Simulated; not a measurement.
# CH6BNS: the cost of one run

Program: an electronic-structure code through its Python package. Level of theory: r2SCAN/6-31G*. These are calculated values, not measurements.

### Step 1. Starting point

Bond lengths: C1–B2 1.522 Å, B2–N3 1.509 Å, B2–S4 1.946 Å, C1–H5 1.137 Å, C1–H6 1.164 Å, C1–H7 1.103 Å, N3–H8 1.039 Å, N3–H9 1.106 Å, S4–H10 1.374 Å. Angles: C1–B2–N3 119.3°, C1–B2–S4 120.3°, N3–B2–S4 120.4°, B2–C1–H5 113.7°, B2–C1–H6 111.7°, B2–C1–H7 112.0°, H5–C1–H6 105.7°, H5–C1–H7 107.2°, H6–C1–H7 106.0°, B2–N3–H8 106.9°, B2–N3–H9 107.8°, H8–N3–H9 103.0°, B2–S4–H10 90.4°.

Input file ch6bns.xyz:

```xyz
10

C    -1.03540    0.52160   -0.66290
B     0.11380   -0.23440   -0.01260
N     0.01450   -0.61900    1.44300
S     1.70410   -0.68030   -1.04170
H    -0.86210    0.76010   -1.76130
H    -1.22460    1.54600   -0.14450
H    -1.98620   -0.03270   -0.59490
H     0.19120   -1.64150    1.49820
H     0.88670   -0.18650    1.96720
H     2.28110    0.51540   -0.68750
```

### Step 2. Script

File ip_ch6bns.py:

```python
"""Vertical ionisation energy of CH6BNS."""

import dft as az

SETTINGS = {
    "basis_set": "6-31G*",
    "xc": "r2scan",
}


def energy(molecule, charge=0, unpaired=0):
    calc = (
        molecule.calculation()
        .basis(gaussian=SETTINGS["basis_set"])
        .functional(SETTINGS["xc"])
    )
    if charge:
        calc = calc.charge(charge)
    if unpaired:
        calc = calc.spin("collinear", total=unpaired)
    report = calc.run(threads=1).report
    if report["published_state_doubts"]:
        print("  doubts:", report["published_state_doubts"])
    return report["free_energy_ev"]


def main() -> None:
    molecule = az.Crystal.molecule_from_extxyz("ch6bns.xyz")

    # total-energy differences at one geometry
    parent = energy(molecule, 0, 0)
    cation = energy(molecule, 1, 1)
    print(f"E(N)   = {parent:.5f} eV")
    print(f"E(N-1) = {cation:.5f} eV  (1 unpaired)")
    print(f"vertical ionisation energy {cation - parent:.3f} eV")


if __name__ == "__main__":
    main()
```

### Step 3. The run

Command:

```bash
> python ip_ch6bns.py
```

Q: Estimate wall time and peak memory on 1 thread of Arm Neoverse V1, shared host.

About 21 s, with a peak of 0.27 GiB.
